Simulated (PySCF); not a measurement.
# NaTe at other levels of theory

Starting from one script, swap the method and compare what comes out for NaTe.

Computed with PySCF 2.14.0. Level: method and basis as typed in the scripts.

5 further runs of the same task are left out: 2 for a known fault of the program, 3 that didn't finish.

### 1 Where the work starts

NaTe: 2 atoms, charge 0, spin multiplicity 2.

Bond lengths: Na1–Te2 2.827 Å.

### 2 The base run

Input file input.py:

```python
from pyscf import gto, scf

mol = gto.M(
    atom='Na 0 0 0; Te 0 0 2.827',
    basis='lanl2dz',
    ecp={'Na': 'lanl2dz', 'Te': 'lanl2dz'},
    charge=0,
    spin=1,
    verbose=3,
)
mf = scf.UHF(mol)
mf.kernel()
mf.stability(internal=True, external=True)
mf.dip_moment()
print('orbital energies (hartree):', [e[max(0, n-3):n+3].round(4) for e, n in zip(mf.mo_energy, mol.nelec)])
```

Started as:

```
OMP_NUM_THREADS=1 python input.py
```

The log of the run:

```text
WARN: HOMO -0.0714537382999688 >= LUMO -0.0714537382999688

converged SCF energy = -8.07447117297858  <S^2> = 0.757057  2S+1 = 2.0070446
<class 'pyscf.scf.uhf.UHF'> wavefunction is stable in the internal stability analysis
<class 'pyscf.scf.uhf.UHF'> wavefunction is stable in the real -> complex stability analysis
<class 'pyscf.scf.uhf.UHF'> wavefunction is stable in the UHF/UKS -> GHF/GKS stability analysis
Dipole moment(X, Y, Z, Debye):  0.00000, -0.00000, -9.55559
orbital energies (hartree): [array([-0.3064, -0.2824, -0.2629, -0.013 ,  0.0308,  0.0353]), array([-0.6251, -0.2548, -0.2366, -0.0133,  0.0109,  0.0353])]
```

It took 0.74 s on 1 thread of Arm Neoverse V2, shared host; peak memory 0.12 GiB.

In short: E(SCF) = -8.074471 Eh, ⟨S²⟩ = 0.757, μ = 9.56 D, internal stable; real -> complex stable; UHF/UKS -> GHF/GKS stable.

The bond length is a typed value, not an optimised one.

### 3 O3lyp (UKS)

Edit 1 changes functional: none (Hartree–Fock) → o3lyp; SCF type: UHF → UKS; step after the SCF: stability → analyze.

Edit input.py of step 2 so:

```diff
@@ -1,2 +1,2 @@
-from pyscf import gto, scf
+from pyscf import gto, dft
 
@@ -10,5 +10,5 @@
 )
-mf = scf.UHF(mol)
+mf = dft.UKS(mol, xc='o3lyp')
 mf.kernel()
-mf.stability(internal=True, external=True)
+mf.mulliken_pop()
 mf.dip_moment()
```

Started as:

```
OMP_NUM_THREADS=1 python input.py
```

The log of the run:

```text
converged SCF energy = -8.27555465895121  <S^2> = 0.75342853  2S+1 = 2.0034256
 ** Mulliken pop       alpha | beta **
pop of  0 Na 3s        0.16506 | 0.19779
pop of  0 Na 4s       -0.02428 | -0.01944
pop of  0 Na 3px       0.02479 | 0.02199
pop of  0 Na 3py       0.02283 | 0.01474
pop of  0 Na 3pz       0.04275 | 0.04620
pop of  0 Na 4px       0.01244 | 0.01286
pop of  0 Na 4py       0.01081 | 0.00862
pop of  0 Na 4pz       0.00072 | 0.00122
pop of  1 Te 5s        0.36730 | 0.36560
pop of  1 Te 6s        0.62943 | 0.62436
pop of  1 Te 5px       0.47372 | 0.26357
pop of  1 Te 5py       0.48040 | 0.17673
pop of  1 Te 5pz       0.43730 | 0.40748
pop of  1 Te 6px       0.48904 | 0.30020
pop of  1 Te 6py       0.48595 | 0.20129
pop of  1 Te 6pz       0.38172 | 0.37678
In total             4.00000 | 3.00000
 ** Mulliken atomic charges   ( Nelec_alpha | Nelec_beta ) **
charge of  0Na =      0.46089  (     0.25513      0.28398 )
charge of  1Te =     -0.46089  (     3.74487      2.71602 )
Dipole moment(X, Y, Z, Debye):  0.00000, -0.00000, -8.72392
orbital energies (hartree): [array([-0.1957, -0.1852, -0.1608, -0.0688, -0.0166, -0.0145]), array([-0.4756, -0.1728, -0.1481, -0.1166, -0.0683, -0.014 ])]
```

Run time: 1 s. Hardware: 1 thread of Arm Neoverse V2, shared host.

Result: E(SCF) = -8.275555 Eh, ⟨S²⟩ = 0.753, μ = 8.72 D.

### 4 MP2

Edit 2 changes step after the SCF: stability → mp2.

Edit input.py of step 2 so:

```diff
@@ -1,2 +1,2 @@
-from pyscf import gto, scf
+from pyscf import gto, scf, mp
 
@@ -12,3 +12,3 @@
 mf.kernel()
-mf.stability(internal=True, external=True)
+mp.MP2(mf).kernel()
 mf.dip_moment()
```

Started as:

```
OMP_NUM_THREADS=1 python input.py
```

The log of the run:

```text
WARN: HOMO -0.0714537382999688 >= LUMO -0.0714537382999688

converged SCF energy = -8.07447117297858  <S^2> = 0.757057  2S+1 = 2.0070446
E(UMP2) = -8.09197173230881  E_corr = -0.0175005593302268
E(SCS-UMP2) = -8.09265091184804  E_corr = -0.0181797388694651
Dipole moment(X, Y, Z, Debye):  0.00000, -0.00000, -9.55559
orbital energies (hartree): [array([-0.3064, -0.2824, -0.2629, -0.013 ,  0.0308,  0.0353]), array([-0.6251, -0.2548, -0.2366, -0.0133,  0.0109,  0.0353])]
```

Run time: 0.67 s. Hardware: 1 thread of Arm Neoverse V2, shared host.

Result: E(SCF) = -8.074471 Eh (no change), E(MP2) − E(SCF) = -0.01750 Eh, ⟨S²⟩ = 0.757, μ = 9.56 D (of the SCF density).

### 5 Hf,lyp (UKS)

Edit 3 changes functional: none (Hartree–Fock) → hf,lyp; SCF type: UHF → UKS; step after the SCF: stability → analyze.

Edit input.py of step 2 so:

```diff
@@ -1,2 +1,2 @@
-from pyscf import gto, scf
+from pyscf import gto, dft
 
@@ -10,5 +10,5 @@
 )
-mf = scf.UHF(mol)
+mf = dft.UKS(mol, xc='hf,lyp')
 mf.kernel()
-mf.stability(internal=True, external=True)
+mf.mulliken_pop()
 mf.dip_moment()
```

Started as:

```
OMP_NUM_THREADS=1 python input.py
```

The log of the run:

```text
converged SCF energy = -8.21782822802937  <S^2> = 0.75245187  2S+1 = 2.0024504
 ** Mulliken pop       alpha | beta **
pop of  0 Na 3s        0.14527 | 0.17367
pop of  0 Na 4s       -0.02311 | -0.02254
pop of  0 Na 3px       0.01712 | 0.00528
pop of  0 Na 3py       0.02147 | 0.02324
pop of  0 Na 3pz       0.05527 | 0.06414
pop of  0 Na 4px       0.00403 | 0.00203
pop of  0 Na 4py       0.00662 | 0.00891
pop of  0 Na 4pz       0.00303 | 0.00042
pop of  1 Te 5s        0.35759 | 0.35504
pop of  1 Te 6s        0.61854 | 0.61252
pop of  1 Te 5px       0.47615 | 0.07916
pop of  1 Te 5py       0.45697 | 0.34826
pop of  1 Te 5pz       0.43567 | 0.40480
pop of  1 Te 6px       0.50270 | 0.09873
pop of  1 Te 6py       0.51494 | 0.43439
pop of  1 Te 6pz       0.40773 | 0.41194
In total             4.00000 | 3.00000
 ** Mulliken atomic charges   ( Nelec_alpha | Nelec_beta ) **
charge of  0Na =      0.51513  (     0.22971      0.25515 )
charge of  1Te =     -0.51513  (     3.77029      2.74485 )
Dipole moment(X, Y, Z, Debye):  0.00000, -0.00000, -9.94510
orbital energies (hartree): [array([-0.3205, -0.3013, -0.2821, -0.0233,  0.0249,  0.0276]), array([-0.6554, -0.2812, -0.2624, -0.0211, -0.0091,  0.0291])]
```

Wall time 1.1 s (1 thread of Arm Neoverse V2, shared host).

Outcome: E(SCF) = -8.217828 Eh, ⟨S²⟩ = 0.752, μ = 9.95 D.

### 6 Frequency run

Edit 4 changes step after the SCF: stability → frequency.

Edit input.py of step 2 so:

```diff
@@ -1,2 +1,3 @@
 from pyscf import gto, scf
+from pyscf.hessian import thermo
 
@@ -12,3 +13,4 @@
 mf.kernel()
-mf.stability(internal=True, external=True)
+hess = mf.Hessian().kernel()
+print('wavenumber (cm^-1) =', thermo.harmonic_analysis(mol, hess)['freq_wavenumber'].round(1))
 mf.dip_moment()
```

Started as:

```
OMP_NUM_THREADS=1 python input.py
```

The log of the run:

```text
WARN: HOMO -0.0714537382999688 >= LUMO -0.0714537382999688

converged SCF energy = -8.07447117297858  <S^2> = 0.757057  2S+1 = 2.0070446
wavenumber (cm^-1) = [251.6]
Dipole moment(X, Y, Z, Debye):  0.00000, -0.00000, -9.55559
orbital energies (hartree): [array([-0.3064, -0.2824, -0.2629, -0.013 ,  0.0308,  0.0353]), array([-0.6251, -0.2548, -0.2366, -0.0133,  0.0109,  0.0353])]
```

Run time: 0.92 s. Hardware: 1 thread of Arm Neoverse V2, shared host.

Outcome: E(SCF) = -8.074471 Eh (no change), ⟨S²⟩ = 0.757, μ = 9.56 D, wavenumbers 252 cm⁻¹.

The bond length is a typed value, not an optimised one, so the wavenumber is not that of the minimum.

### 7 Comparison

```csv
run,E(SCF) (hartree),from base (eV),SCF dipole (D),after the SCF
base,-8.074471,0,9.56,stable
o3lyp (UKS),-8.275555,not comparable,8.72,n/a
MP2,-8.074471,0.0000,9.56,MP2 correlation -0.476 eV
"hf,lyp (UKS)",-8.217828,not comparable,9.95,n/a
frequency run,-8.074471,0.0000,9.56,highest mode 252 cm⁻¹
```

Wall time on 1 thread of Arm Neoverse V2, shared host, start-up included: base 0.74 s; o3lyp (UKS) 1 s; MP2 0.67 s; hf,lyp (UKS) 1.1 s; frequency run 0.92 s.

Total energies of different functionals can't be compared with each other; differences within one functional can.
